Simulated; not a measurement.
**Alloy of AlN and ScN (6 of 48 Al sites exchanged), 96 atoms**

Wanted: the relaxed alloy cell and its gap (PBEsol and HSE06).

Program: an electronic-structure code, PAW, plane waves. These are calculated values, not measurements.

## (1) Starting point

96 atoms (42 Al, 6 Sc, 48 N); a = 9.549 Å, b = 11.027 Å, c = 9.840 Å, α = 90.00°, β = 90.00°, γ = 90.00°. All atoms were shaken off their sites by about 0.02 Å along each axis.

Steps to follow: (2) PBEsol cell relaxation at the single k point (¼, ¼, ¼), on 1 × NVIDIA H100 80GB HBM3 with 2 threads of AMD EPYC 7R13; (3) HSE06 single point at the single k point (¼, ¼, ¼), on 1 × NVIDIA H100 80GB HBM3 with 2 threads of AMD EPYC 7R13.

## (2) Relaxing cell and atoms with PBEsol

The input, in.yaml:

```yaml
crystal:
  lattice:
    - [9.549446, 0.000000, 0.000000]
    - [0.000000, 11.026751, 0.000000]
    - [0.000000, 0.000000, 9.839785]
  atoms:
    - { symbol: Al, position: [0.168296, 0.082863, 0.243508] }
    - { symbol: Al, position: [0.167135, 0.081411, 0.744087] }
    - { symbol: Al, position: [0.999855, 0.333371, 0.242224] }
    - { symbol: Al, position: [0.499563, 0.085292, 0.245215] }
    - { symbol: Al, position: [0.500885, 0.078875, 0.746237] }
    - { symbol: Al, position: [0.333992, 0.330420, 0.246417] }
    - { symbol: Al, position: [0.167896, 0.581443, 0.244161] }
    - { symbol: Al, position: [0.163489, 0.582052, 0.743200] }
    - { symbol: Al, position: [0.999607, 0.834012, 0.242071] }
    - { symbol: Al, position: [0.001383, 0.833359, 0.747041] }
    - { symbol: Al, position: [0.834516, 0.081193, 0.243534] }
    - { symbol: Al, position: [0.832716, 0.083505, 0.746509] }
    - { symbol: Al, position: [0.668088, 0.334233, 0.243018] }
    - { symbol: Al, position: [0.501585, 0.581009, 0.244494] }
    - { symbol: Al, position: [0.498752, 0.582242, 0.746194] }
    - { symbol: Al, position: [0.334216, 0.833618, 0.246626] }
    - { symbol: Al, position: [0.334523, 0.834119, 0.745129] }
    - { symbol: Al, position: [0.834030, 0.586196, 0.247502] }
    - { symbol: Al, position: [0.833853, 0.582994, 0.750010] }
    - { symbol: Al, position: [0.666298, 0.833706, 0.243524] }
    - { symbol: Al, position: [0.669703, 0.833911, 0.747341] }
    - { symbol: Al, position: [0.003622, 0.168840, 0.493163] }
    - { symbol: Al, position: [0.002148, 0.164691, 0.991806] }
    - { symbol: Al, position: [0.330069, 0.167053, 0.495208] }
    - { symbol: Al, position: [0.332997, 0.164021, 0.992205] }
    - { symbol: Al, position: [0.169690, 0.418093, 0.991906] }
    - { symbol: Al, position: [0.995597, 0.667080, 0.498101] }
    - { symbol: Al, position: [0.005706, 0.668321, 0.993480] }
    - { symbol: Al, position: [0.666026, 0.169698, 0.493988] }
    - { symbol: Al, position: [0.670227, 0.167145, 0.995695] }
    - { symbol: Al, position: [0.499850, 0.415731, 0.994907] }
    - { symbol: Al, position: [0.331608, 0.668027, 0.500606] }
    - { symbol: Al, position: [0.331988, 0.667440, 0.993239] }
    - { symbol: Al, position: [0.167465, 0.914218, 0.495170] }
    - { symbol: Al, position: [0.162384, 0.915662, 0.991850] }
    - { symbol: Al, position: [0.834369, 0.419385, 0.994171] }
    - { symbol: Al, position: [0.665749, 0.666101, 0.498149] }
    - { symbol: Al, position: [0.663579, 0.667932, 0.996931] }
    - { symbol: Al, position: [0.501956, 0.917573, 0.496312] }
    - { symbol: Al, position: [0.500328, 0.916673, 0.997770] }
    - { symbol: Al, position: [0.838783, 0.921288, 0.495924] }
    - { symbol: Al, position: [0.832960, 0.914107, 0.998724] }
    - { symbol: Sc, position: [0.003623, 0.331282, 0.745000] }
    - { symbol: Sc, position: [0.331165, 0.334304, 0.744957] }
    - { symbol: Sc, position: [0.666157, 0.333328, 0.745255] }
    - { symbol: Sc, position: [0.166238, 0.416917, 0.496264] }
    - { symbol: Sc, position: [0.500135, 0.418894, 0.496802] }
    - { symbol: Sc, position: [0.833941, 0.415804, 0.497970] }
    - { symbol: N, position: [0.001244, 0.165862, 0.192325] }
    - { symbol: N, position: [0.001305, 0.165398, 0.692359] }
    - { symbol: N, position: [0.335932, 0.167719, 0.190876] }
    - { symbol: N, position: [0.332143, 0.168570, 0.693477] }
    - { symbol: N, position: [0.168650, 0.414274, 0.193304] }
    - { symbol: N, position: [0.168434, 0.415099, 0.692036] }
    - { symbol: N, position: [0.001312, 0.666205, 0.192606] }
    - { symbol: N, position: [0.999847, 0.666573, 0.692330] }
    - { symbol: N, position: [0.666997, 0.164732, 0.195412] }
    - { symbol: N, position: [0.664989, 0.163598, 0.695349] }
    - { symbol: N, position: [0.499912, 0.415783, 0.194740] }
    - { symbol: N, position: [0.502740, 0.414434, 0.696563] }
    - { symbol: N, position: [0.334958, 0.665565, 0.195166] }
    - { symbol: N, position: [0.329647, 0.665896, 0.692263] }
    - { symbol: N, position: [0.166643, 0.915206, 0.194015] }
    - { symbol: N, position: [0.163719, 0.917762, 0.693898] }
    - { symbol: N, position: [0.829884, 0.415621, 0.191906] }
    - { symbol: N, position: [0.836120, 0.416404, 0.692671] }
    - { symbol: N, position: [0.667333, 0.668261, 0.192234] }
    - { symbol: N, position: [0.669805, 0.668404, 0.689900] }
    - { symbol: N, position: [0.497102, 0.916874, 0.194464] }
    - { symbol: N, position: [0.504592, 0.918833, 0.688061] }
    - { symbol: N, position: [0.831627, 0.917482, 0.195261] }
    - { symbol: N, position: [0.835684, 0.916231, 0.693834] }
    - { symbol: N, position: [0.167542, 0.086404, 0.442550] }
    - { symbol: N, position: [0.169287, 0.082135, 0.946125] }
    - { symbol: N, position: [0.999229, 0.333651, 0.445520] }
    - { symbol: N, position: [0.000948, 0.331960, 0.943334] }
    - { symbol: N, position: [0.494971, 0.081699, 0.441870] }
    - { symbol: N, position: [0.501105, 0.081907, 0.944266] }
    - { symbol: N, position: [0.328426, 0.334082, 0.439305] }
    - { symbol: N, position: [0.332541, 0.332695, 0.943190] }
    - { symbol: N, position: [0.163666, 0.582580, 0.445053] }
    - { symbol: N, position: [0.164171, 0.584458, 0.941684] }
    - { symbol: N, position: [0.000730, 0.834525, 0.443898] }
    - { symbol: N, position: [0.000821, 0.833747, 0.941927] }
    - { symbol: N, position: [0.834323, 0.086773, 0.442914] }
    - { symbol: N, position: [0.829491, 0.086398, 0.941089] }
    - { symbol: N, position: [0.666619, 0.335015, 0.444489] }
    - { symbol: N, position: [0.667782, 0.334517, 0.940996] }
    - { symbol: N, position: [0.498740, 0.583891, 0.444454] }
    - { symbol: N, position: [0.499951, 0.584513, 0.944181] }
    - { symbol: N, position: [0.330877, 0.831076, 0.443238] }
    - { symbol: N, position: [0.333114, 0.832802, 0.941947] }
    - { symbol: N, position: [0.830949, 0.584776, 0.442473] }
    - { symbol: N, position: [0.838892, 0.585920, 0.938785] }
    - { symbol: N, position: [0.665123, 0.835276, 0.440232] }
    - { symbol: N, position: [0.669123, 0.830708, 0.943118] }
  symmetry: { detect: false }
kpoints:
  mp_grid: { grid: [1, 1, 1], shift: [0.25, 0.25, 0.25] }
hamiltonian:
  xc: pbesol
scf:
  occupations: { method: fermi_dirac, width: 0.01 }
relax:
  f_tol: 0.03
  max_steps: 80
  escape_saddle: false
  adjacent_minimum: "off"
  cell: { fix: [alpha, beta, gamma] }
output:
  forces: true
  eigenvalues: true
  populations: true
```

Started as:

```sh
> dft run in.yaml --threads 2 --pin off --max-ram 30400MiB --runs-dir r --events-out ev --progress --plain --backend cuda --devices 0, --max-vram 18GiB
```

The program printed:

```text
Pseudopotentials: kind: paw
Functional definition: PBEsol
  exchange = pbesol_x
  correlation = pbesol_c
Crystal: 96 atoms, lattice volume = 1036.123 Å³
Basis set: ecut = 420 eV, 20267 PW (Γ), exchange–correlation on 128×150×144 points (8 copies of the dense FFT grid, shifted against one another)
Bands: 312, of which v1, the nominal top of the filled ones, is band 216 counted from 1 (215 counted from 0)
Symmetry: 1 space group operations
k-points: 1
Non-local potential: Al, projectors of the file, l = 0: 2, l = 1: 2, l = 2: 1
Non-local potential: Sc, projectors of the file, l = 0: 3, l = 1: 2, l = 2: 3, l = 3: 1
Non-local potential: N, projectors of the file, l = 0: 2, l = 1: 2, l = 2: 1
PAW form: soft (Blöchl's): semilocal exchange-correlation on the pseudo side does not see the compensation charge
PAW frozen core: Al, regenerated for the run's functional, and the local potential with it (the file was generated under x = pbe(κ = 0.804, μ = 0.2195149727645171), c = pbe(β = 0.06672455060314922))
PAW frozen core: Sc, regenerated for the run's functional, and the local potential with it (the file was generated under x = pbe(κ = 0.804, μ = 0.2195149727645171), c = pbe(β = 0.06672455060314922))
PAW frozen core: N, regenerated for the run's functional, and the local potential with it (the file was generated under x = pbe(κ = 0.804, μ = 0.2195149727645171), c = pbe(β = 0.06672455060314922))
PAW one-centre angular grid: Al, 110 points (default); XC on 64 Gauss nodes
PAW one-centre angular grid: Sc, 590 points (default); XC on 64 Gauss nodes
PAW one-centre angular grid: N, 110 points (default); XC on 64 Gauss nodes
Initial density: superposition of atomic densities (neutral atoms: chi_scale 0, normalization atom), corrected by the library's trained network
Initial wavefunctions: pseudopotential atomic-orbital guess
Functional: x = pbesol(κ = 0.804, μ = 0.12345679012345678), c = pbesol(β = 0.046)
SCF iter   1: F=—  HF=-53001.187919 eV  |F-HF|=—  |Δ(HF+E_count)|=         —  Δρ=1.04e-2  dr2=1.20e0  ethr=1.77e-3  ⟨swp⟩=6.0  Hψ=1415  notcnv=0  defer=29
preconditioner: auto → Resta (q_TF=auto, 2.358 Å⁻¹)  ε∞=4.5  [insulator: Δε(μ)=4.331 eV  Ē_g=12.022 eV  σ=0.010 eV  W_gap=1.00  n_scr=228 (ndim 8)  ℏωp=22.6 eV  f_vac=0.000  D(μ)=0.00/eV (n_scr^D=0)  ε∞_Penn≈4.5]
SCF iter   2: F=—  HF=-53000.840279 eV  |F-HF|=—  |Δ(HF+E_count)|=   3.48e-1  Δρ=2.03e-3  dr2=4.22e-2  ethr=2.79e-4  ⟨swp⟩=3.0  Hψ=487  notcnv=0  defer=89
SCF iter   3: F=—  HF=-53000.832628 eV  |F-HF|=—  |Δ(HF+E_count)|=   7.65e-3  Δρ=9.77e-4  dr2=9.53e-3  ethr=9.76e-6  ⟨swp⟩=2.0  Hψ=439  notcnv=0  defer=89
SCF iter   4: F=—  HF=-53000.831773 eV  |F-HF|=—  |Δ(HF+E_count)|=   8.55e-4  Δρ=3.66e-4  dr2=1.27e-3  ethr=2.21e-6  ⟨swp⟩=2.0  Hψ=378  notcnv=0  defer=89
SCF iter   5: F=—  HF=-53000.831141 eV  |F-HF|=—  |Δ(HF+E_count)|=   6.32e-4  Δρ=1.12e-4  dr2=1.33e-4  ethr=2.94e-7  ⟨swp⟩=2.0  Hψ=373  notcnv=0  defer=89
SCF iter   6: F=—  HF=-53000.831145 eV  |F-HF|=—  |Δ(HF+E_count)|=   4.08e-6  Δρ=3.45e-5  dr2=1.09e-5  ethr=3.09e-8  ⟨swp⟩=2.0  Hψ=371  notcnv=0  defer=89
SCF iter   7: F=—  HF=-53000.831873 eV  |F-HF|=—  |Δ(HF+E_count)|=   7.28e-4  Δρ=1.65e-5  dr2=2.71e-6  ethr=2.53e-9  ⟨swp⟩=2.0  Hψ=519  notcnv=0  defer=89
SCF iter   8: F=—  HF=-53000.831872 eV  |F-HF|=—  |Δ(HF+E_count)|=   4.35e-7  Δρ=4.79e-6  dr2=1.64e-7  ethr=6.26e-10  ⟨swp⟩=2.0  Hψ=391  notcnv=0  defer=89
SCF iter   9: F=-53000.831872 eV  HF=-53000.831872 eV  |F-HF|=1.96e-8  |Δ(HF+E_count)|=   3.93e-8  Δρ=1.58e-6  dr2=2.55e-8  ethr=2.31e-11  ⟨swp⟩=12.0  Hψ=1674  notcnv=0
SCF 1 converged in 9 iterations: F = -53000.831872 eV  dr2 = 2.55e-8
relax step   1: F+E_penalty+E_count = -53000.83187215 eV  Δ(F+E_penalty+E_count) = +0.000e0 eV  max|allowed force component| = 3.959e0 eV/Å  Δτ_max = 0.0000 Å  P = +2.940 GPa  Ω = 1036.123 Å³  fix = [alpha, beta, gamma]  reactions: alpha +0.141, beta +0.057, gamma +0.444 GPa/rad  (9 SCF iters, dr2 threshold 1.00e-7 eV, accepted)
[... from here on, the SCF cycles and remarks between the steps are left out ...]
relax step   2: F+E_penalty+E_count = -53006.15399016 eV  Δ(F+E_penalty+E_count) = -5.322e0 eV  max|allowed force component| = 1.506e0 eV/Å  Δτ_max = 0.1471 Å  P = -0.189 GPa  Ω = 1045.776 Å³  energy of the carried Pulay correction = -2.933e-2 eV  fix = [alpha, beta, gamma]  reactions: alpha +0.002, beta +0.074, gamma +0.211 GPa/rad  (6 SCF iters, dr2 threshold 9.60e-6 eV, accepted)
relax step   3: F+E_penalty+E_count = -53007.31588701 eV  Δ(F+E_penalty+E_count) = -1.162e0 eV  max|allowed force component| = 3.050e-1 eV/Å  Δτ_max = 0.1069 Å  P = -0.591 GPa  Ω = 1046.068 Å³  energy of the carried Pulay correction = -3.021e-2 eV  fix = [alpha, beta, gamma]  reactions: alpha -0.041, beta -0.001, gamma +0.035 GPa/rad  (6 SCF iters, dr2 threshold 9.60e-6 eV, accepted)
relax step   4: F+E_penalty+E_count = -53007.37340585 eV  Δ(F+E_penalty+E_count) = -5.752e-2 eV  max|allowed force component| = 7.270e-2 eV/Å  Δτ_max = 0.0263 Å  P = +0.088 GPa  Ω = 1042.292 Å³  energy of the carried Pulay correction = -1.877e-2 eV  fix = [alpha, beta, gamma]  reactions: alpha -0.036, beta +0.001, gamma +0.043 GPa/rad  (6 SCF iters, dr2 threshold 5.81e-6 eV, accepted)
relax step   5: F+E_penalty+E_count = -53007.37424361 eV  Δ(F+E_penalty+E_count) = -8.378e-4 eV  max|allowed force component| = 1.489e-2 eV/Å  Δτ_max = 0.0053 Å  P = -0.004 GPa  Ω = 1042.822 Å³  energy of the carried Pulay correction = -2.038e-2 eV  fix = [alpha, beta, gamma]  reactions: alpha -0.039, beta +0.002, gamma +0.050 GPa/rad  (6 SCF iters, dr2 threshold 3.30e-7 eV, accepted)
relax step   6: F+E_penalty+E_count = -53007.40044229 eV  Δ(F+E_penalty+E_count) = -2.620e-2 eV  max|allowed force component| = 1.456e-2 eV/Å  Δτ_max = 0.0000 Å  P = +0.037 GPa  Ω = 1042.822 Å³  fix = [alpha, beta, gamma]  reactions: alpha -0.040, beta +0.004, gamma +0.048 GPa/rad  stress off target by 1.48e-1 GPa on what of the cell is left free  SCF on the basis re-selected at this cell (its ene [...]
relax step   7: F+E_penalty+E_count = -53007.40003641 eV  Δ(F+E_penalty+E_count) = +4.059e-4 eV  max|allowed force component| = 6.824e-3 eV/Å  Δτ_max = 0.0030 Å  P = -0.005 GPa  Ω = 1043.137 Å³  energy of the carried Pulay correction = -9.879e-4 eV  fix = [alpha, beta, gamma]  reactions: alpha -0.043, beta +0.003, gamma +0.054 GPa/rad  (6 SCF iters, dr2 threshold 5.47e-8 eV, accepted)
relax step   8: F+E_penalty+E_count = -53007.40053385 eV  Δ(F+E_penalty+E_count) = -4.974e-4 eV  max|allowed force component| = 6.859e-3 eV/Å  Δτ_max = 0.0000 Å  P = -0.005 GPa  Ω = 1043.137 Å³  fix = [alpha, beta, gamma]  reactions: alpha -0.043, beta +0.003, gamma +0.054 GPa/rad  stress off target by 1.56e-2 GPa on what of the cell is left free  SCF on the basis re-selected at this cell (its ene [...]
SCF converged after 8 iterations
Free energy (F): -53007.400534 eV
Harris-Foulkes:  -53007.400534 eV  (|F-HF|=7.28e-12)
Internal energy: -53007.400534 eV  (E = F + TS)
E sigma→0 (E₀):  -53007.400534 eV
Fermi energy:    9.115968 eV
--- Per-component energies (eV) ---
  E_band       = -257.101826
  E_kinetic    = 9032.257181
  E_local      = -18429.361525  (includes V_loc(G=0)·N_el)
  E_nonlocal   = 3100.652764
  E_hartree    = 6787.809394
  E_xc         = -5215.682825
  E_vxc        = -5754.115905  (∫ρ·V_xc dr)
  E_paw        = -30586.732380  (= ΣΔE_a)
  E_vpaw       = -1782.157700  (= ΣTr[D̂ρ^β])
  E_aug_tail   = 0.004576  (compensation charges beyond the density's cutoff)
  E_ewald      = -17699.274452
  E_core_change = 2.926733  (= ΣΔE_core)
  E_smearing   = -0.000000  (= −TS)
  E_closure    = 0.000000  (closes the sum)
  Σ components = -53007.400534   (vs F -53007.400534, Δ=0.00e0)
--- Forces (eV/Å), atoms counted from 1 ---
  atom   1  Al    -0.00027897     0.00044290     0.00246917
  atom   2  Al     0.00048897     0.00032336    -0.00187103
[... 20 atoms left out ...]
  atom  23  Al    -0.00034261     0.00420324     0.00338006
[... 19 atoms left out ...]
  atom  43  Sc     0.00362413    -0.00329804     0.00618917
  atom  44  Sc     0.00437082    -0.00316876     0.00418982
  atom  45  Sc     0.00478917    -0.00323373     0.00571228
[... 20 atoms left out ...]
  atom  66  N     -0.00060573     0.00586804     0.00145581
[... 9 atoms left out ...]
  atom  76  N     -0.00152775    -0.00336348    -0.00685802
[... 3 atoms left out ...]
  atom  80  N     -0.00132842    -0.00391651    -0.00597882
[... 7 atoms left out ...]
  atom  88  N     -0.00176407    -0.00346705    -0.00653206
[... 8 atoms left out ...]
  max |Σ_I F_I| component: 8.65e-5 eV/Å
--- Stress (GPa, compression-positive) ---
       -0.009936      -0.053924      -0.002694
       -0.053923      -0.015607       0.042982
       -0.002694       0.042977       0.011617
  P = ⅓ Tr σ = -0.0046 GPa (-0.046 kbar)
--- Band table (eV) ---
  k-point 0: bands = [... 204 lower levels ..., "6.7454", "6.7858", "6.7945", "6.8491", "6.8925", "6.9546", "6.9923", "6.9931", "7.0310", "7.0848", "7.1067", "7.1350", "11.0964", "11.1422", "11.2712", "11.3991", "11.3998", "11.5455", "11.5507", "11.7016", "11.7236", "11.8294", "12.0423", "12.1116", ... 84 higher levels ...]
--- Relaxed structure (6 steps of the walk, 6 accepted, 2 SCFs on fresh bases) ---
  F+E_penalty+E_count = -53007.40053385 eV   max|allowed force component| = 6.859e-3 eV/Å   (the final SCF, on the basis selected at the relaxed cell)
  cell:  # Å, volume = 1043.1374 Å³
    - [9.473490476061, -1.5924052378302922e-111, 2.478871847199712e-114]
    - [-1.838751279252264e-111, 11.014710156085602, 8.835089784645354e-113]
    - [2.5542388552171523e-114, 7.884043444583683e-113, 9.996740189223923]
  atoms:
    - { symbol: Al, position: [0.16691791125756472, 0.08008685312828702, 0.24863029032392508] }
    - { symbol: Al, position: [0.1669787326708552, 0.07476996198530063, 0.7474846810525957] }
[... 94 atoms left out; the next input holds them all, rounded ...]
--- Löwdin populations: 96 sites ---
  site symbol       q [e]
     0     Al      1.9274
     1     Al      1.9713
[... 94 atoms left out ...]
  spilling = 0.007112 (of n_electrons = 432.000000)
```

Run time: 24 s. Hardware: 1 × NVIDIA H100 80GB HBM3 with 2 threads of AMD EPYC 7R13, shared host; peak host memory 1.4 GiB.

Step by step (solves on a freshly chosen basis count as rows, and their energies jump a little):

| accepted step | energy change (eV) | largest force component (eV/Å) | SCF cycles | pressure (GPa) |
| --- | --- | --- | --- | --- |
| 1 | 0.000 | 3.959 | 9 | 2.94 |
| 2 | -5.322 | 1.506 | 6 | -0.19 |
| 3 | -6.484 | 0.305 | 6 | -0.59 |
| 4 | -6.542 | 0.073 | 6 | 0.09 |
| 5 | -6.542 | 0.015 | 6 | 0.00 |
| 6 | -6.569 | 0.015 | 6 | 0.04 |
| 7 | -6.568 | 0.007 | 6 | -0.01 |
| 8 | -6.569 | 0.007 | 8 | 0.00 |

Largest shifts, less the median shift:

| atom | shift (Å) | dx | dy | dz |
| --- | --- | --- | --- | --- |
| N87 | 0.246 | 0.005 | -0.221 | -0.109 |
| N81 | 0.242 | 0.029 | 0.215 | -0.107 |
| N75 | 0.238 | 0.012 | -0.206 | -0.119 |
| N89 | 0.225 | 0.012 | 0.201 | -0.101 |
| N79 | 0.224 | 0.051 | -0.211 | -0.057 |
| N52 | 0.214 | 0.016 | -0.200 | -0.076 |
| N93 | 0.209 | 0.023 | 0.191 | -0.081 |
| N88 | 0.178 | -0.007 | -0.016 | 0.177 |

|  | before | after | change |
| --- | --- | --- | --- |
| a (Å) | 9.549 | 9.473 | -0.80 % |
| b (Å) | 11.027 | 11.015 | -0.11 % |
| c (Å) | 9.840 | 9.997 | +1.60 % |
| volume (Å³/atom) | 10.793 | 10.866 | +0.68 % |

Bonds in the relaxed cell, counted within a distance cut:

| pair | count | mean (Å) | spread (Å) | least | most |
| --- | --- | --- | --- | --- | --- |
| Al–N | 168 | 1.904 | 0.016 | 1.867 | 1.936 |
| N–Sc | 24 | 2.044 | 0.034 | 2.007 | 2.096 |

Top filled level 7.135 eV, lowest empty level 11.096 eV: 3.96 eV apart at the single k point (¼, ¼, ¼).

(Continued in part 2 of 2.)
